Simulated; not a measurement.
# Cu15C4: the cost of one run

Program: an electronic-structure code. Level of theory: DFT LDA, scalar-relativistic, plane waves, PAW, and further levels as typed in the inputs. These are calculated values, not measurements.

## 1. The structure to begin with

The structure is trigonal, space group P-3m1 (No. 164). Conventional cell: a = 2.556 Å, b = 2.556 Å, c = 51.718 Å, α = 90.00°, β = 90.00°, γ = 120.00°. Cu (site symmetry 3m) is surrounded by 9 Cu at 2.56 Å. Cu (site symmetry 3m) is surrounded by 12 Cu at 2.56 Å. Cu (site symmetry -3m) is surrounded by 12 Cu at 2.56 Å. Only part of the 10 independent sites is listed.

Structure file:

```
Cu C
1.0
     2.55600    0.00000    0.00000
    -1.27800    2.21356    0.00000
     0.00000    0.00000   51.71800
Cu C
15 4
Direct
  0.00000 0.00000 0.21753
  0.33333 0.66667 0.25788
  0.66667 0.33333 0.29823
  0.00000 0.00000 0.33859
  0.33333 0.66667 0.37894
  0.66667 0.33333 0.41929
  0.00000 0.00000 0.45965
  0.33333 0.66667 0.50000
  0.66667 0.33333 0.54035
  0.00000 0.00000 0.58071
  0.33333 0.66667 0.62106
  0.66667 0.33333 0.66141
  0.00000 0.00000 0.70177
  0.33333 0.66667 0.74212
  0.66667 0.33333 0.78247
  0.66667 0.33333 0.84531
  0.00000 0.00000 0.84531
  0.00000 0.00000 0.15469
  0.66667 0.33333 0.15469
```

## 2. Single point: Cu15C4 slab, no spin

Along c the cell is not periodic, so the sheet has no images above or below.

input.yaml

```yaml
crystal:
  lattice:
    - [2.556, 0.0, 0.0]
    - [-1.278, 2.2135609321, 0.0]
    - [0.0, 0.0, 51.718]
  atoms:
    - { symbol: Cu, position: [0.0, 0.0, 0.2175258131] }
    - { symbol: Cu, position: [0.3333333333, 0.6666666667, 0.2578792683] }
    - { symbol: Cu, position: [0.6666666667, 0.3333333333, 0.2982327236] }
    - { symbol: Cu, position: [0.0, 0.0, 0.3385861789] }
    - { symbol: Cu, position: [0.3333333333, 0.6666666667, 0.3789396342] }
    - { symbol: Cu, position: [0.6666666667, 0.3333333333, 0.4192930894] }
    - { symbol: Cu, position: [0.0, 0.0, 0.4596465447] }
    - { symbol: Cu, position: [0.3333333333, 0.6666666667, 0.5] }
    - { symbol: Cu, position: [0.6666666667, 0.3333333333, 0.5403534553] }
    - { symbol: Cu, position: [0.0, 0.0, 0.5807069106] }
    - { symbol: Cu, position: [0.3333333333, 0.6666666667, 0.6210603658] }
    - { symbol: Cu, position: [0.6666666667, 0.3333333333, 0.6614138211] }
    - { symbol: Cu, position: [0.0, 0.0, 0.7017672764] }
    - { symbol: Cu, position: [0.3333333333, 0.6666666667, 0.7421207317] }
    - { symbol: Cu, position: [0.6666666667, 0.3333333333, 0.7824741869] }
    - { symbol: C, position: [0.6666666667, 0.3333333333, 0.8453149774] }
    - { symbol: C, position: [0.0, 0.0, 0.8453149774] }
    - { symbol: C, position: [0.0, 0.0, 0.1546850226] }
    - { symbol: C, position: [0.6666666667, 0.3333333333, 0.1546850226] }
  periodic: [true, true, false]
scf:
  occupations: { method: gaussian, width: 0.05 }
  n_extra_bands: 24
output:
  eigenvalues: true
  eigenstates:
    kpoints:
      - [0.0, 0.0, 0.0]
      - [0.0125, 0.0, 0.0]
      - [0.025, 0.0, 0.0]
      - [0.0375, 0.0, 0.0]
      - [0.05, 0.0, 0.0]
      - [0.0625, 0.0, 0.0]
      - [0.075, 0.0, 0.0]
      - [0.0875, 0.0, 0.0]
    top_band: c10
    e_range: [-3, 1.5]
  write_density: true
  write_potential: true
  elf: true
  volumetric_format: npy
kpoints:
  mp_grid: { grid: [16, 16, 1] }
hamiltonian:
  xc: lda
```

Command:

```
$ dft run input.yaml --threads 8 --pin off --max-ram 28672MiB --backend cpu --events-out ev --progress --plain --runs-dir out
```

What time and memory should one allow on 8 threads of Arm Neoverse V2, shared host?

About 65 s, with a peak of 5.2 GiB.
